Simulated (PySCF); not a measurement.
**C₄H₁₁AlO: a tour of settings**

Which settings matter for C₄H₁₁AlO (`C=[CH][AlH2-][O+](C)C`)?

Computed with PySCF 2.14.0, with density-fitted response routines of our own, on a single molecule, in the gas phase or a continuum. Atoms count from 0, in the outputs and in this text.

## Step 1: Starting geometry

17 atoms, charge 0, multiplicity 1; geometry from: GFN2-xTB.

Bonds of the start (Å): C0–C1 1.33, C1–Al2 2.00, Al2–O3 1.91, O3–C4 1.41, O3–C5 1.41, C0–H6 1.08, C0–H7 1.08, C1–H8 1.10, Al2–H9 1.57, Al2–H10 1.57, C4–H11 1.09, C4–H12 1.09, C4–H13 1.09, C5–H14 1.09, C5–H15 1.09, C5–H16 1.09.

## Step 2: Spin-spin couplings: HSE06/def2-SVPD

Job settings and geometry (Å):

```
{"job": {"kind": "j", "xc": "HSE06", "basis": "def2-SVPD"}, "charge": 0, "multiplicity": 1}
C      2.873159    -0.477616     0.078099
C      2.020542     0.228186    -0.668013
Al     0.545498     1.217765     0.256110
O     -0.941537     0.042397     0.002317
C     -1.038805    -1.220557    -0.614699
C     -2.147518     0.503721     0.568006
H      3.763926    -0.964544    -0.304251
H      2.702780    -0.601610     1.140400
H      2.288088     0.309247    -1.727252
H      0.526059     1.205141     1.830296
H     -0.119272     2.485829    -0.398872
H     -1.733888    -1.187471    -1.458776
H     -1.371948    -1.977307     0.101409
H     -0.038719    -1.465871    -0.968958
H     -2.485757    -0.166332     1.363233
H     -1.924661     1.485870     0.986450
H     -2.924945     0.595183    -0.195409
```

With the program's defaults for keys left out, this is: HSE06/def2-SVPD indirect spin-spin coupling, non-relativistic, gas phase.

Run with:

```console
$ OMP_NUM_THREADS=1 python probes_run.py task.json out
```

This one command runs all jobs of the session in turn.

Log:

```text
coarse grid: 13880 points
cycle   1  E = -475.9194009586  dE =  3.060e-01  |g| = 4.945e-01  |ddm| = 5.424e+00
cycle   2  E = -475.8773882900  dE =  4.201e-02  |g| = 6.624e-01  |ddm| = 1.656e+00
cycle   3  E = -475.9781880097  dE = -1.008e-01  |g| = 9.932e-02  |ddm| = 9.455e-01
cycle   4  E = -475.9799792524  dE = -1.791e-03  |g| = 4.392e-02  |ddm| = 1.598e-01
cycle   5  E = -475.9804758093  dE = -4.966e-04  |g| = 1.163e-02  |ddm| = 7.273e-02
cycle   6  E = -475.9805065175  dE = -3.071e-05  |g| = 5.075e-03  |ddm| = 1.791e-02
cycle   7  E = -475.9805129031  dE = -6.386e-06  |g| = 5.421e-04  |ddm| = 6.265e-03
final grid: 127024 points
cycle   8  E = -476.0550911775  dE = -4.082e-05  |g| = 5.301e-03  |ddm| = 1.282e-01
cycle   9  E = -476.0550884615  dE =  2.716e-06  |g| = 6.181e-03  |ddm| = 1.767e-02
cycle  10  E = -476.0550985687  dE = -1.011e-05  |g| = 4.307e-04  |ddm| = 8.576e-03
cycle  11  E = -476.0550985990  dE = -3.030e-08  |g| = 2.291e-04  |ddm| = 7.820e-04
cycle  12  E = -476.0550986093  dE = -1.028e-08  |g| = 3.939e-05  |ddm| = 2.478e-04
cycle  13  E = -476.0550986096  dE = -3.208e-10  |g| = 1.507e-05  |ddm| = 7.551e-05
converged SCF energy = -476.0550986096

Indirect spin-spin couplings (Hz)
  i      j    bonds     total        FC       PSO       DSO        SD
  0 C    1 C    1    147.956   157.201    -9.367     0.121         -
  0 C    2 Al   2     -4.935    -5.177     0.258    -0.016         -
  0 C    3 O    3     -1.895    -1.882    -0.017     0.005         -
  0 C    4 C    4      1.032     1.027     0.009    -0.005         -
  0 C    6 H    1    195.498   194.916     0.005     0.577         -
  0 C    7 H    1    195.204   194.518     0.062     0.623         -
  0 C    8 H    2    -14.989   -12.854    -1.679    -0.456         -
  0 C    9 H    3      2.667     2.769    -0.095    -0.007         -
  0 C   10 H    3      4.491     4.721     0.112    -0.342         -
  1 C    2 Al   1    132.506   133.531    -1.143     0.118         -
  1 C    3 O    2     -6.838    -6.855     0.042    -0.025         -
  1 C    4 C    3      2.493     2.482    -0.021     0.032         -
  1 C    5 C    3      4.037     4.087     0.013    -0.063         -
  1 C    6 H    2    -10.762    -8.821    -1.346    -0.595         -
  1 C    7 H    2     -2.795    -0.845    -1.467    -0.483         -
  1 C    8 H    1    171.027   170.332    -0.047     0.741         -
  1 C    9 H    2     11.553    11.861    -0.130    -0.178         -
  1 C   10 H    2     12.981    13.245    -0.091    -0.173         -
  1 C   14 H    4      0.271     0.370     0.124    -0.222         -
  1 C   15 H    4      0.409     0.582     0.048    -0.220         -
  1 C   16 H    4      0.309     0.401     0.124    -0.215         -
  2 Al   4 C    2      0.424     0.639    -0.160    -0.055         -
  2 Al   5 C    2      2.094     2.180    -0.064    -0.022         -
  2 Al   6 H    3     15.717    15.799     0.266    -0.348         -
  2 Al   7 H    3      9.393     9.358    -0.068     0.102         -
  2 Al   8 H    2      8.334     8.512     0.041    -0.219         -
  2 Al   9 H    1    191.518   192.678    -1.543     0.383         -
  2 Al  10 H    1    178.064   179.070    -1.375     0.369         -
  2 Al  11 H    3      0.414     0.584     0.149    -0.320         -
  2 Al  12 H    3      0.295     0.471     0.143    -0.319         -
  2 Al  13 H    3      0.862     0.901    -0.101     0.063         -
  2 Al  14 H    3      0.506     0.675     0.119    -0.288         -
  2 Al  15 H    3      1.716     1.678    -0.221     0.259         -
  2 Al  16 H    3      0.725     0.885     0.154    -0.313         -
  3 O    4 C    1      7.689     8.907    -1.076    -0.142         -
  3 O    5 C    1      7.694     8.929    -1.093    -0.141         -
  3 O    6 H    4     -0.205    -0.221    -0.083     0.099         -
  3 O    8 H    3     -0.435    -0.425    -0.045     0.034         -
  3 O    9 H    2    -10.877   -10.879     0.071    -0.070         -
  3 O   10 H    2    -10.136   -10.124     0.057    -0.070         -
  3 O   11 H    2     -2.788    -2.334    -0.528     0.074         -
  3 O   12 H    2     -2.396    -1.923    -0.547     0.074         -
  3 O   13 H    2     -4.582    -3.874    -0.693    -0.016         -
  3 O   14 H    2     -2.432    -1.955    -0.553     0.076         -
  3 O   15 H    2     -5.281    -4.507    -0.766    -0.008         -
  3 O   16 H    2     -2.437    -1.958    -0.556     0.077         -
  4 C    5 C    2     -2.196    -1.921    -0.230    -0.044         -
  4 C    6 H    5     -0.353    -0.313     0.080    -0.120         -
  4 C    7 H    5     -0.396    -0.393     0.008    -0.012         -
  4 C    9 H    3      0.349     0.469     0.143    -0.264         -
  4 C   10 H    3      0.695     0.829     0.158    -0.292         -
  4 C   11 H    1    182.168   181.275     0.082     0.810         -
  4 C   12 H    1    181.505   180.613     0.078     0.814         -
  4 C   13 H    1    183.422   182.577     0.017     0.828         -
  4 C   14 H    3      1.681     1.703     0.047    -0.069         -
  4 C   15 H    3     11.154    11.352     0.423    -0.620         -
  4 C   16 H    3      1.821     1.839     0.037    -0.055         -
  5 C    6 H    5      0.225     0.312     0.158    -0.244         -
  5 C    9 H    3      2.168     2.128    -0.022     0.062         -
  5 C   10 H    3      3.282     3.234    -0.025     0.074         -
  5 C   11 H    3      1.620     1.647     0.045    -0.073         -
  5 C   12 H    3      1.994     2.009     0.028    -0.044         -
  5 C   13 H    3     11.264    11.464     0.411    -0.611         -
  5 C   14 H    1    182.786   181.897     0.073     0.817         -
  5 C   15 H    1    183.405   182.513     0.051     0.841         -
  5 C   16 H    1    182.805   181.914     0.076     0.816         -
  6 H    7 H    2     -1.049    -0.383     2.627    -3.293         -
  6 H    8 H    3     12.429    12.844     0.167    -0.582         -
  6 H    9 H    4     -0.553    -0.174     0.657    -1.036         -
  6 H   10 H    4      0.974     1.577     0.627    -1.230         -
  6 H   11 H    6     -0.197     0.012     0.557    -0.766         -
  6 H   14 H    6     -0.192     0.045     0.509    -0.747         -
  6 H   15 H    6     -0.342     0.017     0.543    -0.901         -
  6 H   16 H    6     -0.295    -0.016     0.609    -0.888         -
  7 H    8 H    3     16.328    17.744     1.766    -3.182         -
  7 H    9 H    4      0.432    -0.056    -0.727     1.215         -
  7 H   10 H    4     -0.433     0.457     0.370    -1.260         -
  7 H   11 H    6     -0.229     0.016     0.628    -0.872         -
  7 H   13 H    6      0.237     0.087    -0.288     0.438         -
  7 H   15 H    6     -0.239     0.006     0.144    -0.389         -
  7 H   16 H    6     -0.296    -0.010     0.564    -0.850         -
  8 H    9 H    3      1.787     2.814     0.763    -1.790         -
  8 H   10 H    3     -0.811    -0.546     0.152    -0.417         -
  8 H   12 H    5     -0.218     0.020     0.674    -0.912         -
  8 H   13 H    5      0.384     0.048    -0.638     0.974         -
  8 H   14 H    5     -0.412    -0.048     0.720    -1.084         -
  8 H   15 H    5     -0.471    -0.017     0.501    -0.955         -
  8 H   16 H    5     -0.179     0.059     0.481    -0.720         -
  9 H   10 H    2     11.442    12.780     0.122    -1.460         -
  9 H   11 H    4     -0.308     0.239     0.960    -1.507         -
  9 H   12 H    4     -0.291    -0.150     0.354    -0.495         -
  9 H   13 H    4     -0.339     0.104     0.308    -0.752         -
  9 H   16 H    4     -0.487    -0.086     0.936    -1.338         -
 10 H   11 H    4     -0.321    -0.141     0.410    -0.589         -
 10 H   12 H    4     -0.196     0.354     0.960    -1.510         -
 10 H   13 H    4     -0.386     0.134     0.385    -0.905         -
 10 H   14 H    4     -0.439    -0.064     0.911    -1.286         -
 11 H   12 H    2    -10.212    -9.695     1.906    -2.423         -
 11 H   13 H    2    -13.786   -13.272     1.856    -2.369         -
 11 H   14 H    4      0.508     0.710     0.723    -0.925         -
 11 H   15 H    4     -0.603    -0.159     1.391    -1.836         -
 11 H   16 H    4      0.355    -0.036    -0.875     1.265         -
 12 H   13 H    2    -13.988   -13.482     1.834    -2.341         -
 12 H   14 H    4      0.350    -0.057    -0.913     1.320         -
 12 H   15 H    4     -0.562    -0.109     1.410    -1.864         -
 12 H   16 H    4      0.574     0.726     0.593    -0.746         -
 13 H   14 H    4     -0.606    -0.166     1.352    -1.792         -
 13 H   15 H    4      0.600     1.128     1.577    -2.105         -
 13 H   16 H    4     -0.616    -0.158     1.395    -1.853         -
 14 H   15 H    2    -13.633   -13.172     1.880    -2.340         -
 14 H   16 H    2     -9.895    -9.372     1.942    -2.465         -
 15 H   16 H    2    -13.782   -13.313     1.885    -2.354         -
```

It took 41 s on 1 thread of Intel Xeon 6975P-C, shared host; peak memory 0.98 GiB.

The basis is not made for couplings: without tight functions at the nuclei these values are rough.

Couplings of 1 Hz or more over one to four bonds, nine at most for each number, with means over like pairs (isotopes 27Al, 13C, 1H, 17O):

| pair | bonds | J (Hz) | Fermi contact (Hz) | dihedral (°) |
| --- | --- | --- | --- | --- |
| C0–H6 | 1 | 195.5 | 194.9 | – |
| C0–H7 | 1 | 195.2 | 194.5 | – |
| Al2–H9 | 1 | 184.8 | 185.9 | – |
| C4–H11 | 1 | 182.7 | 181.8 | – |
| C1–H8 | 1 | 171.0 | 170.3 | – |
| C0–C1 | 1 | 148.0 | 157.2 | – |
| C1–Al2 | 1 | 132.5 | 133.5 | – |
| O3–C4 | 1 | 7.7 | 8.9 | – |
| C0–H8 | 2 | -15.0 | -12.9 | – |
| H11–H12 | 2 | -12.5 | -12.1 | – |
| C1–H9 | 2 | 12.3 | 12.6 | – |
| H9–H10 | 2 | 11.4 | 12.8 | – |
| C1–H6 | 2 | -10.8 | -8.8 | – |
| O3–H9 | 2 | -10.5 | -10.5 | – |
| Al2–H8 | 2 | 8.3 | 8.5 | – |
| C1–O3 | 2 | -6.8 | -6.9 | – |
| C0–Al2 | 2 | -4.9 | -5.2 | – |
| H7–H8 | 3 | 16.3 | 17.7 | 179 |
| Al2–H6 | 3 | 15.7 | 15.8 | -173 |
| H6–H8 | 3 | 12.4 | 12.8 | -1 |
| Al2–H7 | 3 | 9.4 | 9.4 | 7 |
| C4–H14 | 3 | 4.9 | 5.0 | – |
| C0–H9 | 3 | 3.6 | 3.7 | – |
| C1–C4 | 3 | 3.3 | 3.3 | – |
| C0–O3 | 3 | -1.9 | -1.9 | -100 |
| C4–H9 | 3 | 1.6 | 1.7 | – |

Means hide unlike values in this fixed geometry: C4–H14 from 1.6 to 11.3 Hz. They hold only if the pairs exchange fast.

The spin-dipole term was not solved, so all couplings lack that part.

The response was solved for the nuclei of C, H alone, so couplings that need other nuclei can be missing.

Quadrupole couplings from the field gradients of the same density:

| atom | isotope | eQq/h (MHz) | η |
| --- | --- | --- | --- |
| Al2 | 27Al | 26.3 | 0.07 |
| O3 | 17O | 11.5 | 0.68 |

## Step 3: TDDFT and polarisability: X3LYP/def2-SVPD

Same as in step 2 but for these lines:

```diff
@@ -1,2 +1,2 @@
-{"job": {"kind": "j", "xc": "HSE06", "basis": "def2-SVPD"}, "charge": 0, "multiplicity": 1}
+{"job": {"kind": "uv", "xc": "X3LYP", "basis": "def2-SVPD", "nstates": 3, "ntriplets": 0, "tda": false, "scf": {"conv": 1e-07}}, "charge": 0, "multiplicity": 1}
 C      2.873159    -0.477616     0.078099
```

Method: TDDFT X3LYP/def2-SVPD, vertical, gas phase, core orbitals frozen in the response.

Log:

```text
final grid: 127024 points
cycle   1  E = -476.2241948902  dE =  3.200e-01  |g| = 5.315e-01  |ddm| = 5.747e+00
cycle   2  E = -476.1765724458  dE =  4.762e-02  |g| = 7.171e-01  |ddm| = 1.703e+00
cycle   3  E = -476.2904287670  dE = -1.139e-01  |g| = 9.734e-02  |ddm| = 9.620e-01
cycle   4  E = -476.2921238932  dE = -1.695e-03  |g| = 4.153e-02  |ddm| = 1.527e-01
cycle   5  E = -476.2925607462  dE = -4.369e-04  |g| = 9.976e-03  |ddm| = 6.832e-02
cycle   6  E = -476.2925815749  dE = -2.083e-05  |g| = 5.061e-03  |ddm| = 1.645e-02
cycle   7  E = -476.2925880108  dE = -6.436e-06  |g| = 4.848e-04  |ddm| = 6.175e-03
cycle   8  E = -476.2925880753  dE = -6.448e-08  |g| = 9.249e-05  |ddm| = 1.055e-03
converged SCF energy = -476.2925880753

Static polarisability (au): isotropic 85.263, principal 77.987 78.296 99.504

Singlet excitations
state   eV       nm        f      main configurations
  1   5.5983    221.5   0.00491   H-1->L 0.44, H->L 0.38
  2   5.8531    211.8   0.00914   H->L 0.56, H-1->L 0.35
  3   6.3022    196.7   0.02287   H->L+1 0.93
```

Wall time 19 s (1 thread of Intel Xeon 6975P-C, shared host); peak memory 0.76 GiB.

The orbitals next to the gap, with their largest atomic shares:

| orbital | eV | atoms |
| --- | --- | --- |
| HOMO−3 | -9.19 | Al2 24 %, H10 17 %, H9 15 % |
| HOMO−2 | -7.19 | C1 38 %, C0 37 %, Al2 7 % |
| HOMO−1 | -7.16 | C1 32 %, Al2 20 %, H9 17 % |
| HOMO | -7.03 | H10 32 %, Al2 30 %, H9 12 % |
| LUMO | -0.23 | C0 22 %, C1 18 %, Al2 15 % |
| LUMO+1 | 0.04 | Al2 18 %, C4 13 %, C5 9 % |
| LUMO+2 | 0.69 | C5 14 %, Al2 9 %, C0 9 % |

With each of the 3 states as a Gaussian band of 0.4 eV half-width at 1/e, the curve within the window shown has maxima at 199 nm (ε 1,100) L/(mol cm). Beyond the last state computed it falls off for lack of states. The curve at chosen wavelengths:

```json
{"nm": "188", "ε (L/mol/cm)": "539"}
{"nm": "190", "ε (L/mol/cm)": "686"}
{"nm": "193", "ε (L/mol/cm)": "883"}
{"nm": "195", "ε (L/mol/cm)": "981"}
{"nm": "198", "ε (L/mol/cm)": "1057"}
{"nm": "200", "ε (L/mol/cm)": "1064"}
{"nm": "202", "ε (L/mol/cm)": "1041"}
{"nm": "205", "ε (L/mol/cm)": "972"}
{"nm": "207", "ε (L/mol/cm)": "915"}
{"nm": "210", "ε (L/mol/cm)": "825"}
{"nm": "212", "ε (L/mol/cm)": "766"}
{"nm": "214", "ε (L/mol/cm)": "708"}
{"nm": "217", "ε (L/mol/cm)": "623"}
{"nm": "219", "ε (L/mol/cm)": "565"}
{"nm": "222", "ε (L/mol/cm)": "478"}
{"nm": "224", "ε (L/mol/cm)": "420"}
{"nm": "226", "ε (L/mol/cm)": "363"}
{"nm": "229", "ε (L/mol/cm)": "284"}
{"nm": "231", "ε (L/mol/cm)": "236"}
{"nm": "234", "ε (L/mol/cm)": "173"}
{"nm": "236", "ε (L/mol/cm)": "138"}
{"nm": "238", "ε (L/mol/cm)": "108"}
{"nm": "241", "ε (L/mol/cm)": "73"}
{"nm": "243", "ε (L/mol/cm)": "55"}
{"nm": "246", "ε (L/mol/cm)": "35"}
{"nm": "248", "ε (L/mol/cm)": "26"}
```

Ground-state properties from the same run:

| property | computed |
| --- | --- |
| dipole moment (D) | 4.97 |
| polarisability (Å³) | 12.63 |
| HOMO–LUMO gap (eV) | 6.80 |
| −ε(HOMO) (eV) | 7.03 |

## Step 4: Shielding tensors: PBE0/pcSseg-0

Same as in step 3 but for these lines:

```diff
@@ -1,2 +1,2 @@
-{"job": {"kind": "uv", "xc": "X3LYP", "basis": "def2-SVPD", "nstates": 3, "ntriplets": 0, "tda": false, "scf": {"conv": 1e-07}}, "charge": 0, "multiplicity": 1}
+{"job": {"kind": "nmr", "xc": "PBE0", "basis": "pcSseg-0", "pop": true}, "charge": 0, "multiplicity": 1}
 C      2.873159    -0.477616     0.078099
```

Method: GIAO PBE0/pcSseg-0 NMR shielding, non-relativistic, gas phase.

Log:

```text
coarse grid: 13880 points
cycle   1  E = -475.4252995655  dE =  3.128e-01  |g| = 4.081e-01  |ddm| = 3.737e+00
cycle   2  E = -475.4132768370  dE =  1.202e-02  |g| = 4.948e-01  |ddm| = 8.805e-01
cycle   3  E = -475.4641649887  dE = -5.089e-02  |g| = 6.911e-02  |ddm| = 5.149e-01
cycle   4  E = -475.4650318379  dE = -8.668e-04  |g| = 3.202e-02  |ddm| = 9.031e-02
cycle   5  E = -475.4652930759  dE = -2.612e-04  |g| = 8.282e-03  |ddm| = 3.656e-02
cycle   6  E = -475.4653085618  dE = -1.549e-05  |g| = 2.393e-03  |ddm| = 9.637e-03
cycle   7  E = -475.4653100031  dE = -1.441e-06  |g| = 1.686e-04  |ddm| = 2.902e-03
final grid: 127024 points
cycle   8  E = -475.4591995704  dE = -1.906e-05  |g| = 5.788e-03  |ddm| = 2.220e-02
cycle   9  E = -475.4591981134  dE =  1.457e-06  |g| = 6.548e-03  |ddm| = 1.072e-02
cycle  10  E = -475.4592076305  dE = -9.517e-06  |g| = 6.947e-04  |ddm| = 5.398e-03
cycle  11  E = -475.4592077237  dE = -9.323e-08  |g| = 7.022e-05  |ddm| = 7.195e-04
cycle  12  E = -475.4592077244  dE = -7.027e-10  |g| = 4.679e-05  |ddm| = 1.281e-04
cycle  13  E = -475.4592077250  dE = -5.422e-10  |g| = 1.199e-05  |ddm| = 5.522e-05
converged SCF energy = -475.4592077250

GIAO shielding tensors (ppm)
atom      isotropic    diamagn.    paramagn.     s11        s22        s33       span
  0 C       39.254     259.542    -220.288    -94.080     46.213    165.630    259.710
  1 C       37.262     261.379    -224.117    -96.285     11.461    196.610    292.894
  2 Al     395.077     795.876    -400.799    374.315    391.712    419.204     44.888
  3 O      371.489     399.380     -27.891    329.554    371.402    413.512     83.958
  4 C      132.281     248.855    -116.574    100.853    103.644    192.345     91.492
  5 C      129.589     246.785    -117.196     98.282    100.300    190.185     91.904
  6 H       26.202      29.359      -3.157     23.142     26.396     29.070      5.929
  7 H       26.581      32.695      -6.114     23.043     26.114     30.586      7.543
  8 H       26.073      31.946      -5.873     22.856     26.983     28.381      5.524
  9 H       28.083      31.930      -3.847     24.691     27.370     32.189      7.497
 10 H       27.974      31.495      -3.521     24.302     27.219     32.403      8.101
 11 H       29.793      30.458      -0.665     25.953     27.048     36.378     10.425
 12 H       29.865      30.520      -0.655     26.200     27.049     36.345     10.145
 13 H       28.597      30.293      -1.697     22.529     29.411     33.849     11.320
 14 H       29.687      29.324       0.364     25.836     26.853     36.373     10.536
 15 H       28.364      29.447      -1.083     23.034     27.306     34.753     11.719
 16 H       29.671      29.370       0.302     25.712     26.833     36.467     10.755
```

It took 6.2 s on 1 thread of Intel Xeon 6975P-C, shared host; peak memory 0.52 GiB.

Shifts follow as δ = σ(reference) − σ, with reference shieldings (ppm) from runs at the same level and on the same kind of geometry: ¹H TMS 33.29, ¹³C TMS 195.8, ¹⁷O H2O 340.6. The references are single molecules in the gas phase, so shifts against H2O, NH3, PH3, H3PO4 or CFCl3 are not on the usual liquid scales and can be off by tens of ppm. Atoms listed in one row are averaged.

| atoms | environment | σ (ppm) | δ (ppm) |
| --- | --- | --- | --- |
| C1 | alkene CH | 37.3 | 158.6 |
| C0 | terminal =CH2 carbon | 39.3 | 156.6 |
| C4, C5 | methyl carbon bonded to O | 130.9 | 64.9 |
| H8 | hydrogen on an alkene CH | 26.07 | 7.22 |
| H6 | hydrogen on a terminal =CH2 carbon | 26.20 | 7.09 |
| H7 | hydrogen on a terminal =CH2 carbon | 26.58 | 6.71 |
| H9, H10 | hydrogen on an aluminium bonded to C, O | 28.03 | 5.26 |
| H11, H12, H13, H14, H15, H16 | hydrogen on a methyl carbon bonded to O | 29.33 | 3.96 |
| Al2 | aluminium bonded to C, O, 2 H | 395.1 | – |
| O3 | donor oxygen of a Lewis adduct | 371.5 | -30.9 |

The run also stored atomic charges by several schemes (e):

| atoms | Mulliken | IAO | Hirshfeld | ESP fit |
| --- | --- | --- | --- | --- |
| C0 | -0.39 | -0.28 | -0.10 | -0.21 |
| C1 | -0.81 | -0.48 | -0.20 | -0.50 |
| Al2 | 1.08 | 0.57 | 0.32 | 0.88 |
| O3 | -0.79 | -0.30 | -0.02 | -0.08 |
| C4, C5 | -0.32 | -0.22 | 0.00 | -0.37 |

Mayer bond orders: C0–C1 1.93, C1–Al2 0.60, Al2–O3 0.22, O3–C4 0.70, O3–C5 0.71.

(Part 1 of 2 ends here.)
